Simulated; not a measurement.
# B3Te2: a trial structure relaxed, part 3 of 3

Where does B3Te2 go from the start given, anti-corundum type (R-3c, No. 167)?

DFT PBE, scalar-relativistic, plane waves, PAW. The steps go on from the part before.

## Step 4: Relaxing cell and atoms

File input.yaml:

```yaml
crystal:
  lattice:
    - [3.001547757, 1.7329444055, 5.4078338537]
    - [-3.001547757, 1.7329444055, 5.4078338537]
    - [0.0, -3.465888811, 5.4078338537]
  atoms:
    - { symbol: B, position: [0.5217114853, 0.9782885147, 0.25] }
    - { symbol: B, position: [0.25, 0.5217114853, 0.9782885147] }
    - { symbol: B, position: [0.9782885147, 0.25, 0.5217114853] }
    - { symbol: B, position: [0.4782885147, 0.0217114853, 0.75] }
    - { symbol: B, position: [0.75, 0.4782885147, 0.0217114853] }
    - { symbol: B, position: [0.0217114853, 0.75, 0.4782885147] }
    - { symbol: Te, position: [0.3588574802, 0.3588574802, 0.3588574802] }
    - { symbol: Te, position: [0.1411425198, 0.1411425198, 0.1411425198] }
    - { symbol: Te, position: [0.6411425198, 0.6411425198, 0.6411425198] }
    - { symbol: Te, position: [0.8588574802, 0.8588574802, 0.8588574802] }
basis:
  ecutwfc: 420
kpoints:
  mp_grid: { grid: [12, 12, 12] }
hamiltonian:
  xc: pbe
scf:
  occupations: { method: gaussian, width: 0.1 }
output:
  forces: true
  stress: true
  eigenvalues: true
relax:
  adjacent_minimum: "off"
  f_tol: 0.01
  max_steps: 80
  cell: { stress_tol: 0.05 }
```

Command:

```console
$ dft run input.yaml --threads 1 --pin off --max-ram 2560MiB --backend cpu --events-out ev --progress --plain --runs-dir out
```

What it wrote:

```text
Warning: RAYON_NUM_THREADS=1 ignored (pool sized by the plan → 1); use --threads N
Engine: dft, aarch64-unknown-linux-gnu
Pseudopotentials: kind: paw
Pseudopotential: B, paw, valence charge 3, recommended cutoff 420 eV (normal), B.paw
Pseudopotential: Te, paw, valence charge 16, recommended cutoff 420 eV (normal), Te.paw
Functional definition: PBE
  parameter kappa = 0.804
  parameter beta = 0.06672455060314922
  exchange = pbe_x(kappa = kappa, mu = beta*pi^2/3)
  correlation = pbe_c(beta = beta)
Crystal: 10 atoms, lattice volume = 168.774 Å³
Basis set: ecut = 420 eV, 3283 PW (Γ), exchange–correlation on 90×90×90 points (8 copies of the dense FFT grid, shifted against one another)
Bands: 51, of which v1, the nominal top of the filled ones, is band 41 counted from 1 (40 counted from 0)
Symmetry: 12 space group operations
Space group: R-3c (ITA 167), of the structure as read, at distance tolerance 5.5e-5 Å
k-points: 189 of 1728
Non-local potential: B, projectors of the file, l = 0: 2, l = 1: 2, l = 2: 1
Non-local potential: Te, projectors of the file, l = 0: 2, l = 1: 2, l = 2: 2, l = 3: 2
PAW form: soft (Blöchl's): semilocal exchange-correlation on the pseudo side does not see the compensation charge
PAW one-centre angular grid: B, 110 points (default); XC on 64 Gauss nodes
PAW one-centre angular grid: Te, 590 points (default); XC on 64 Gauss nodes
Initial density: superposition of atomic densities (neutral atoms: chi_scale 0, normalization atom), corrected by the library's trained network
Initial wavefunctions: pseudopotential atomic-orbital guess
Functional: x = pbe(κ = 0.804, μ = 0.2195149727645171), c = pbe(β = 0.06672455060314922)
SCF iter   1: F=—  HF=-28840.525741 eV  |F-HF|=—  |Δ(HF+E_count)|=         —  Δρ=2.93e-3  dr2=9.35e-3  ethr=1.77e-3  ⟨swp⟩=6.8  Hψ=40019  notcnv=0  defer=1
preconditioner: auto → Kerker (q_TF=auto, 2.419 Å⁻¹)  [metal: Δε(μ)=0.012 eV  Ē_g=8.483 eV  σ=0.100 eV  W_gap=0.07  n_scr=46 (ndim 8)  ℏωp=18.5 eV  f_vac=0.005  D(μ)=4.59/eV (n_scr^D=26)]
SCF iter   2: F=—  HF=-28840.525668 eV  |F-HF|=—  |Δ(HF+E_count)|=   7.29e-5  Δρ=1.82e-3  dr2=4.06e-3  ethr=1.14e-5  ⟨swp⟩=2.8  Hψ=19632  notcnv=0  defer=1
SCF iter   3: F=—  HF=-28840.527311 eV  |F-HF|=—  |Δ(HF+E_count)|=   1.64e-3  Δρ=4.87e-4  dr2=3.74e-4  ethr=4.95e-6  ⟨swp⟩=2.0  Hψ=16729  notcnv=0  defer=1
SCF iter   4: F=—  HF=-28840.527056 eV  |F-HF|=—  |Δ(HF+E_count)|=   2.56e-4  Δρ=2.57e-4  dr2=1.07e-4  ethr=4.56e-7  ⟨swp⟩=2.0  Hψ=15943  notcnv=0  defer=1
SCF iter   5: F=—  HF=-28840.527052 eV  |F-HF|=—  |Δ(HF+E_count)|=   3.44e-6  Δρ=7.91e-5  dr2=1.15e-5  ethr=1.30e-7  ⟨swp⟩=2.0  Hψ=16735  notcnv=0  defer=1
SCF iter   6: F=—  HF=-28840.527061 eV  |F-HF|=—  |Δ(HF+E_count)|=   8.76e-6  Δρ=2.88e-5  dr2=1.56e-6  ethr=1.40e-8  ⟨swp⟩=2.0  Hψ=16723  notcnv=0  defer=1
SCF iter   7: F=-28840.527061 eV  HF=-28840.527061 eV  |F-HF|=3.72e-8  |Δ(HF+E_count)|=   2.54e-7  Δρ=4.62e-6  dr2=6.69e-8  ethr=1.22e-10  ⟨swp⟩=8.4  Hψ=45870  notcnv=0
SCF 1 converged in 7 iterations: F = -28840.527061 eV  dr2 = 6.69e-8
relax step   1: F+E_penalty+E_count = -28840.52706112 eV  Δ(F+E_penalty+E_count) = +0.000e0 eV  max|allowed force component| = 5.142e-2 eV/Å  Δτ_max = 0.0000 Å  P = +0.019 GPa  Ω = 168.774 Å³  (7 SCF iters, dr2 threshold 1.00e-7 eV, accepted)
Crystal: 10 atoms, lattice volume = 168.539 Å³
Basis set: ecut = 420 eV, 3293 PW (Γ), exchange–correlation on 90×90×90 points (8 copies of the dense FFT grid, shifted against one another)
Initial density: handed on by an earlier stage of this run
Initial wavefunctions: those handed on with the density
iter 1 solved again at ethr=2.98e-7 eV; its pass at ethr=3.10e-3 eV (dr2=2.45e-4 eV) is discarded
SCF iter   1: F=—  HF=-28840.528093 eV  |F-HF|=—  |Δ(HF+E_count)|=         —  Δρ=5.16e-4  dr2=2.28e-4  ethr=2.98e-7  ⟨swp⟩=3.0  Hψ=47786  notcnv=0
preconditioner: auto → Kerker (q_TF=auto, 2.420 Å⁻¹)  [metal: Δε(μ)=0.003 eV  Ē_g=8.477 eV  σ=0.100 eV  W_gap=0.02  n_scr=46 (ndim 8)  ℏωp=18.5 eV  f_vac=0.001  D(μ)=4.62/eV (n_scr^D=26)]
SCF iter   2: F=—  HF=-28840.528110 eV  |F-HF|=—  |Δ(HF+E_count)|=   1.66e-5  Δρ=3.07e-4  dr2=9.57e-5  ethr=2.78e-7  ⟨swp⟩=1.0  Hψ=9639  notcnv=0
SCF iter   3: F=—  HF=-28840.528136 eV  |F-HF|=—  |Δ(HF+E_count)|=   2.59e-5  Δρ=3.23e-5  dr2=2.50e-6  ethr=1.17e-7  ⟨swp⟩=2.2  Hψ=13616  notcnv=0
SCF iter   4: F=—  HF=-28840.528137 eV  |F-HF|=—  |Δ(HF+E_count)|=   1.30e-6  Δρ=1.42e-5  dr2=5.33e-7  ethr=3.04e-9  ⟨swp⟩=2.1  Hψ=12909  notcnv=0
SCF iter   5: F=-28840.528137 eV  HF=-28840.528137 eV  |F-HF|=1.95e-8  |Δ(HF+E_count)|=   3.89e-7  Δρ=3.47e-6  dr2=4.13e-8  ethr=2.02e-10  ⟨swp⟩=7.1  Hψ=38004  notcnv=0
SCF 2 converged in 5 iterations: F = -28840.528137 eV  dr2 = 4.13e-8
relax step   2: F+E_penalty+E_count = -28840.52813731 eV  Δ(F+E_penalty+E_count) = -1.076e-3 eV  max|allowed force component| = 1.260e-2 eV/Å  Δτ_max = 0.0101 Å  P = +0.011 GPa  Ω = 168.539 Å³  energy of the carried Pulay correction = +1.364e-4 eV  (5 SCF iters, dr2 threshold 1.65e-7 eV, accepted)
Crystal: 10 atoms, lattice volume = 168.633 Å³
Basis set: ecut = 420 eV, 3295 PW (Γ), exchange–correlation on 90×90×90 points (8 copies of the dense FFT grid, shifted against one another)
iter 1 solved again at ethr=1.21e-7 eV; its pass at ethr=3.10e-3 eV (dr2=9.89e-5 eV) is discarded
SCF iter   1: F=—  HF=-28840.528404 eV  |F-HF|=—  |Δ(HF+E_count)|=         —  Δρ=2.17e-4  dr2=1.13e-4  ethr=1.21e-7  ⟨swp⟩=2.6  Hψ=42304  notcnv=0
preconditioner: auto → Kerker (q_TF=auto, 2.419 Å⁻¹)  [metal: Δε(μ)=0.004 eV  Ē_g=8.475 eV  σ=0.100 eV  W_gap=0.02  n_scr=46 (ndim 8)  ℏωp=18.5 eV  f_vac=0.001  D(μ)=4.62/eV (n_scr^D=26)]
SCF iter   2: F=—  HF=-28840.528395 eV  |F-HF|=—  |Δ(HF+E_count)|=   8.67e-6  Δρ=1.37e-4  dr2=4.95e-5  ethr=1.21e-7  ⟨swp⟩=1.0  Hψ=9639  notcnv=0
SCF iter   3: F=—  HF=-28840.528384 eV  |F-HF|=—  |Δ(HF+E_count)|=   1.05e-5  Δρ=2.03e-5  dr2=8.76e-7  ethr=6.04e-8  ⟨swp⟩=2.0  Hψ=12943  notcnv=0
SCF iter   4: F=—  HF=-28840.528385 eV  |F-HF|=—  |Δ(HF+E_count)|=   5.35e-7  Δρ=5.76e-6  dr2=1.51e-7  ethr=1.07e-9  ⟨swp⟩=2.0  Hψ=13402  notcnv=0
SCF iter   5: F=—  HF=-28840.528385 eV  |F-HF|=—  |Δ(HF+E_count)|=   3.70e-8  Δρ=2.20e-6  dr2=1.56e-8  ethr=1.84e-10  ⟨swp⟩=2.0  Hψ=13657  notcnv=0
SCF iter   6: F=-28840.528385 eV  HF=-28840.528385 eV  |F-HF|=1.16e-9  |Δ(HF+E_count)|=   9.16e-9  Δρ=8.90e-7  dr2=2.04e-9  ethr=1.21e-11  ⟨swp⟩=6.0  Hψ=34692  notcnv=0
SCF 3 converged in 6 iterations: F = -28840.528385 eV  dr2 = 2.04e-9
relax step   3: F+E_penalty+E_count = -28840.52838504 eV  Δ(F+E_penalty+E_count) = -2.477e-4 eV  max|allowed force component| = 9.677e-3 eV/Å  Δτ_max = 0.0034 Å  P = -0.013 GPa  Ω = 168.633 Å³  energy of the carried Pulay correction = +8.182e-5 eV  (6 SCF iters, dr2 threshold 9.93e-9 eV, accepted)
Initial wavefunctions: pseudopotential atomic-orbital guess (no wavefunctions were taken with the density)
iter 1 solved again at ethr=1.55e-7 eV; its pass at ethr=3.10e-3 eV (dr2=1.27e-4 eV) is discarded
SCF iter   1: F=—  HF=-28840.528111 eV  |F-HF|=—  |Δ(HF+E_count)|=         —  Δρ=9.64e-5  dr2=3.28e-7  ethr=1.55e-7  ⟨swp⟩=3.0  Hψ=62450  notcnv=0
SCF iter   2: F=—  HF=-28840.528258 eV  |F-HF|=—  |Δ(HF+E_count)|=   1.47e-4  Δρ=4.89e-5  dr2=8.51e-8  ethr=4.00e-10  ⟨swp⟩=2.6  Hψ=17328  notcnv=0
SCF iter   3: F=—  HF=-28840.528305 eV  |F-HF|=—  |Δ(HF+E_count)|=   4.77e-5  Δρ=4.29e-7  dr2=4.61e-10  ethr=1.04e-10  ⟨swp⟩=1.2  Hψ=9676  notcnv=0
SCF iter   4: F=—  HF=-28840.528305 eV  |F-HF|=—  |Δ(HF+E_count)|=  6.22e-10  Δρ=2.12e-7  dr2=1.68e-10  ethr=1.00e-12  ⟨swp⟩=7.0  Hψ=40091  notcnv=0
SCF iter   5: F=-28840.528305 eV  HF=-28840.528305 eV  |F-HF|=0.00e0  |Δ(HF+E_count)|=  1.06e-10  Δρ=9.13e-8  dr2=3.21e-11  ethr=1.00e-12  ⟨swp⟩=4.0  Hψ=26092  notcnv=0
SCF 4 converged in 5 iterations: F = -28840.528305 eV  dr2 = 3.21e-11
relax step   4: F+E_penalty+E_count = -28840.52830547 eV  Δ(F+E_penalty+E_count) = +7.957e-5 eV  max|allowed force component| = 9.692e-3 eV/Å  Δτ_max = 0.0000 Å  P = -0.013 GPa  Ω = 168.633 Å³  stress off target by 1.90e-2 GPa  SCF on the basis re-selected at this cell (its energy is not comparable with the rows above)  (5 SCF iters)
basis re-selected at this cell: Δ(F+E_penalty+E_count) = +7.957e-5 eV, ΔP = -0.000 GPa vs the last step (what re-selecting the basis moved, of the pressure what is left beyond the Pulay correction that the steps carried, after the strain that the cell walked since its last selection, with what the two solves' SCF thresholds leave and, on support functions, any second-order correction that the steps lacked; it is no measure of the basis error at this ecutwfc). This SCF's stress stands 1.90e-2 GPa from its target on what of the cell is left free (relax.cell.stress_tol is 5.00e-2 GPa) and its largest allowed force component is 9.69e-3 eV/Å (relax.f_tol is 1.00e-2 eV/Å): within both
SCF converged after 5 iterations
Free energy (F): -28840.528305 eV
Harris-Foulkes:  -28840.528305 eV  (|F-HF|=0.00e0)
Internal energy: -28840.505208 eV  (E = F + TS)
E sigma→0 (E₀):  -28840.516757 eV
Entropy (-TS):   -0.023098 eV (-2.310 meV/atom)
Fermi energy:    10.479912 eV
--- Per-component energies (eV) ---
  E_band       = -930.426869
  E_kinetic    = 976.574129
  E_local      = -5069.555277  (includes V_loc(G=0)·N_el)
  E_nonlocal   = -1156.435790
  E_hartree    = 3246.851350
  E_xc         = -678.612977
  E_vxc        = -631.427420  (∫ρ·V_xc dr)
  E_paw        = -19125.778782  (= ΣΔE_a)
  E_vpaw       = -1543.284604  (= ΣTr[D̂ρ^β])
  E_aug_tail   = -0.000828  (compensation charges beyond the density's cutoff)
  E_ewald      = -7033.547032
  E_smearing   = -0.023098  (= −TS)
  E_closure    = -0.000000  (closes the sum)
  Σ components = -28840.528305   (vs F -28840.528305, Δ=0.00e0)
--- Forces (eV/Å), atoms counted from 1 ---
  atom   1  B      0.00969180     0.00000000     0.00000000
  atom   2  B     -0.00484590     0.00839335     0.00000000
  atom   3  B     -0.00484590    -0.00839335     0.00000000
  atom   4  B     -0.00969180    -0.00000000    -0.00000000
  atom   5  B      0.00484590    -0.00839335    -0.00000000
  atom   6  B      0.00484590     0.00839335    -0.00000000
  atom   7  Te    -0.00000000    -0.00000000     0.00056287
  atom   8  Te     0.00000000    -0.00000000    -0.00056287
  atom   9  Te     0.00000000     0.00000000    -0.00056287
  atom  10  Te    -0.00000000     0.00000000     0.00056287
  max |Σ_I F_I| component: 2.10e-17 eV/Å
--- Stress (GPa, compression-positive) ---
       -0.018958      -0.000000       0.000000
       -0.000000      -0.018958      -0.000000
        0.000000      -0.000000      -0.001547
  P = ⅓ Tr σ = -0.0132 GPa (-0.132 kbar)
--- Band table (eV; the first three rows and the last of 189) ---
  k-point 0: bands = ["-27.6966", "-27.6931", "-27.6928", "-27.6928", "-27.6903", "-27.6903", "-27.6862", "-27.6850", "-27.6850", "-27.6834", "-27.6834", "-27.6818", "-27.6803", "-27.6803", "-27.6793", "-27.6793", "-27.6779", "-27.6779", "-27.6769", "-27.6769", "-4.8181", "-2.4518", "-2.1585", "-1.0160", "1.2526", "2.0186", "2.0186", "3.6573", "3.6573", "3.7623", "3.7623", "4.0751", "5.7368", "6.2282", "6.2282", "7.7663", "8.5351", "8.5351", "10.2772", "10.7743", "10.7743", "11.6091", "11.6091", "11.6753", "11.6753", "12.7812", "13.9641", "14.3496", "14.3496", "14.6822", "14.9015"]
  k-point 1: bands = ["-27.6966", "-27.6936", "-27.6928", "-27.6926", "-27.6905", "-27.6902", "-27.6864", "-27.6849", "-27.6848", "-27.6833", "-27.6828", "-27.6818", "-27.6806", "-27.6803", "-27.6793", "-27.6793", "-27.6780", "-27.6779", "-27.6769", "-27.6768", "-4.7854", "-2.4594", "-2.2097", "-1.0794", "1.2760", "2.0258", "2.0543", "3.3699", "3.5103", "3.9348", "4.0740", "4.1452", "5.8029", "6.3324", "6.3762", "7.6603", "8.2140", "8.4994", "10.4875", "10.7699", "10.8652", "11.2321", "11.3461", "11.6871", "11.9024", "13.0479", "13.9399", "14.0218", "14.1902", "14.6145", "14.9156"]
  k-point 2: bands = ["-27.6966", "-27.6945", "-27.6929", "-27.6920", "-27.6909", "-27.6902", "-27.6865", "-27.6845", "-27.6845", "-27.6830", "-27.6817", "-27.6817", "-27.6815", "-27.6803", "-27.6793", "-27.6792", "-27.6783", "-27.6780", "-27.6769", "-27.6768", "-4.6881", "-2.5113", "-2.3240", "-1.2465", "1.3646", "2.0369", "2.1512", "3.0724", "3.2765", "4.2320", "4.3920", "4.4312", "6.0685", "6.4636", "6.7267", "7.2959", "7.8913", "8.3764", "10.4233", "10.6654", "10.7525", "10.9587", "11.4151", "11.5504", "12.0861", "13.1953", "13.6286", "13.8599", "14.0785", "14.3015", "14.8422"]
  k-point 188: bands = ["-27.6957", "-27.6957", "-27.6923", "-27.6923", "-27.6923", "-27.6923", "-27.6832", "-27.6832", "-27.6824", "-27.6824", "-27.6824", "-27.6824", "-27.6815", "-27.6815", "-27.6815", "-27.6815", "-27.6768", "-27.6768", "-27.6768", "-27.6768", "-3.9157", "-3.9157", "-1.7366", "-1.7366", "2.3114", "2.3114", "2.3114", "2.3114", "3.5082", "3.5082", "5.9661", "5.9661", "5.9661", "5.9661", "6.4653", "6.4653", "8.7871", "8.7871", "8.7871", "8.7871", "11.1643", "11.1643", "11.3892", "11.3892", "11.3892", "11.3892", "12.8836", "12.8836", "15.0854", "15.0854", "15.0854"]
--- Relaxed structure (3 steps of the walk, 3 accepted, 1 SCFs on fresh bases) ---
  F+E_penalty+E_count = -28840.52830547 eV   max|allowed force component| = 9.692e-3 eV/Å   (the final SCF, on the basis selected at the relaxed cell)
  cell:  # Å, volume = 168.6325 Å³
    - [3.0060458123085603, 1.7355413589326945, 5.387155717667591]
    - [-3.0060458123085603, 1.7355413589326945, 5.387155717667591]
    - [-1.9992575622924587e-33, -3.471082717865389, 5.387155717667591]
  atoms:
    - { symbol: B, position: [0.5222959426087964, 0.9777040573912035, 0.2499999999999999] }
    - { symbol: B, position: [0.24999999999999983, 0.5222959426087964, 0.9777040573912035] }
    - { symbol: B, position: [0.9777040573912035, 0.2499999999999999, 0.5222959426087964] }
    - { symbol: B, position: [0.47770405739120336, 0.022295942608796415, 0.75] }
    - { symbol: B, position: [0.75, 0.47770405739120336, 0.022295942608796304] }
    - { symbol: B, position: [0.02229594260879636, 0.75, 0.47770405739120336] }
    - { symbol: Te, position: [0.35927063508496926, 0.35927063508496926, 0.35927063508496926] }
    - { symbol: Te, position: [0.14072936491503074, 0.14072936491503074, 0.14072936491503074] }
    - { symbol: Te, position: [0.6407293649150307, 0.6407293649150307, 0.6407293649150307] }
    - { symbol: Te, position: [0.8592706350849689, 0.8592706350849689, 0.8592706350849689] }
```

Wall time 6.8 min (1 thread of Arm Neoverse V1, shared host); peak memory 1.2 GiB.

Step by step:

```
step  E - E(step 1) (eV/cell)  largest force component (eV/Å)  pressure (GPa)  volume (Å³)
   1                   0.0000                          0.0514            0.02       168.77
   2                  -0.0011                          0.0126            0.01       168.54
   3                  -0.0013                          0.0097           -0.01       168.63
   4                  -0.0012                          0.0097           -0.01       168.63
```

Step 1 is the start. Step 4 repeats the geometry before it on a plane-wave basis chosen anew for that cell, so its energy need not be comparable with the rows above.

Lengths and angles in the start's conventional setting:

|  | before | after | change |
| --- | --- | --- | --- |
| a (Å) | 6.003 | 6.012 | +0.1 % |
| b (Å) | 6.003 | 6.012 | +0.1 % |
| c (Å) | 16.224 | 16.161 | -0.4 % |
| volume (Å³/atom) | 16.88 | 16.86 | -0.1 % |
| shortest distance (Å) | 2.400 | 2.397 | -0.1 % |
| space group (0.01 Å) | R-3c | R-3c | same |

The run keeps the 12 symmetry operations of the start, so it could not have lowered the symmetry.

## Step 5: Changing settings: n_extra_bands 1, mixing.algorithm anderson, mixing.beta 0.9, mixing.ndim 2

File input.yaml:

```yaml
crystal:
  lattice:
    - [3.0060458123, 1.7355413589, 5.3871557177]
    - [-3.0060458123, 1.7355413589, 5.3871557177]
    - [0.0, -3.4710827179, 5.3871557177]
  atoms:
    - { symbol: B, position: [0.5222959426, 0.9777040574, 0.25] }
    - { symbol: B, position: [0.25, 0.5222959426, 0.9777040574] }
    - { symbol: B, position: [0.9777040574, 0.25, 0.5222959426] }
    - { symbol: B, position: [0.4777040574, 0.0222959426, 0.75] }
    - { symbol: B, position: [0.75, 0.4777040574, 0.0222959426] }
    - { symbol: B, position: [0.0222959426, 0.75, 0.4777040574] }
    - { symbol: Te, position: [0.3592706351, 0.3592706351, 0.3592706351] }
    - { symbol: Te, position: [0.1407293649, 0.1407293649, 0.1407293649] }
    - { symbol: Te, position: [0.6407293649, 0.6407293649, 0.6407293649] }
    - { symbol: Te, position: [0.8592706351, 0.8592706351, 0.8592706351] }
basis:
  ecutwfc: 420
kpoints:
  mp_grid: { grid: [12, 12, 12] }
hamiltonian:
  xc: pbe
scf:
  occupations: { method: gaussian, width: 0.1 }
  n_extra_bands: 1
  mixing: { algorithm: anderson, beta: 0.9, ndim: 2 }
output:
  forces: true
  eigenvalues: true
  stress: true
```

Command:

```console
$ dft run input.yaml --threads 1 --pin off --max-ram 2560MiB --backend cpu --events-out ev --progress --plain --runs-dir out
```

What it wrote, cut to the lines that bear on the results:

```text
Warning: RAYON_NUM_THREADS=1 ignored (pool sized by the plan → 1); use --threads N
scf.n_extra_bands = 1 over 41 filled bands (N_el = 82.0): the run solves 42 bands
[...]
[... 4 set-up lines as earlier in the session ...]
[...]
Crystal: 10 atoms, lattice volume = 168.633 Å³
[...]
  atom   5  B      0.00484773    -0.00839652    -0.00000000
  atom   6  B      0.00484773     0.00839652     0.00000000
  atom   7  Te     0.00000000    -0.00000000     0.00053525
  atom   8  Te     0.00000000     0.00000000    -0.00053525
[...]
--- Stress (GPa, compression-positive) ---
       -0.018908       0.000000      -0.000000
        0.000000      -0.018908      -0.000000
        0.000000      -0.000000      -0.001855
  P = ⅓ Tr σ = -0.0132 GPa (-0.132 kbar)
--- Band table (eV; the first three rows and the last of 189) ---
[...]
```

Run time: 1.7 min. Hardware: 1 thread of Arm Neoverse V1, shared host; peak memory 1.1 GiB.

| run | ending | energy change | pressure (GPa) | gap (eV) | force (eV/Å) | cycles | time |
| --- | --- | --- | --- | --- | --- | --- | --- |
| step 4 | converged | 0 | 0.0 | 0.00 | 0.01 | - | 6.8 min |
| variant | converged | 0.0 meV/atom | 0.0 | 0.00 | 0.01 | 8 | 1.7 min |

The changed band count and mixing doesn't alter the result here (within 0.5 meV/atom).

## Step 6: Results

This closing draws on all 3 parts. Changes of volume or cell count from the first structure of part 1.

Formation energies count from the elements, computed with the same settings in runs not shown here.

| quantity | value |
| --- | --- |
| cell (conventional) | a = 6.012 Å, b = 6.012 Å, c = 16.161 Å, α = 90.00°, β = 90.00°, γ = 120.00° |
| space group | R-3c (No. 167) |
| volume | 16.86 Å³/atom |
| gap on the mesh | none (metal) |
| formation energy from the elements | +1.480 eV/atom |

In words: The space group stayed R-3c, and from the first guess the volume went from 17.35 to 16.86 Å³/atom. The formation energy of +1.48 eV/atom is positive, so the elements lie lower than this structure; another structure of the compound can lie lower. Spin-orbit coupling is left out for Te.
